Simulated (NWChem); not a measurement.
Molecule: C6H5O, doublet; SMILES Oc1cc[c]cc1

```xyz
12

O     -0.0653    -2.2459     0.0000
C     -0.0075    -0.8837     0.0000
C     -1.2322    -0.1820     0.0000
C     -1.2373     1.2259     0.0000
C     -0.0087     1.8676     0.0000
C      1.2204     1.2326     0.0000
C      1.2146    -0.1785     0.0000
H      0.8460    -2.5925     0.0000
H     -2.1706    -0.7566     0.0000
H     -2.1919     1.7756     0.0000
H      2.1747     1.7829     0.0000
H      2.1683    -0.7340     0.0000
```
Atoms are numbered in this order, from 1.

Computed with NWChem. Pople sets run with spherical d functions. Spin-unrestricted. Medium grid unless said otherwise, to which SCAN and Minnesota functionals are sensitive. In the optimisation the excess spin sits in a' (Cs, its own frame). Structure relaxed at the PBE-D3(BJ)/def2-SVP, spin-unrestricted level. No frequency run checked for a minimum. No stability test was run on the SCF state.

Q: Order these by “dipole (D)”, lowest first: KT2/6-31G*; PBE/6-31G*; LDA (Slater exchange, VWN5)/6-31G*.

A: KT2/6-31G* (1.57), PBE/6-31G* (1.66), LDA (Slater exchange, VWN5)/6-31G* (1.72)
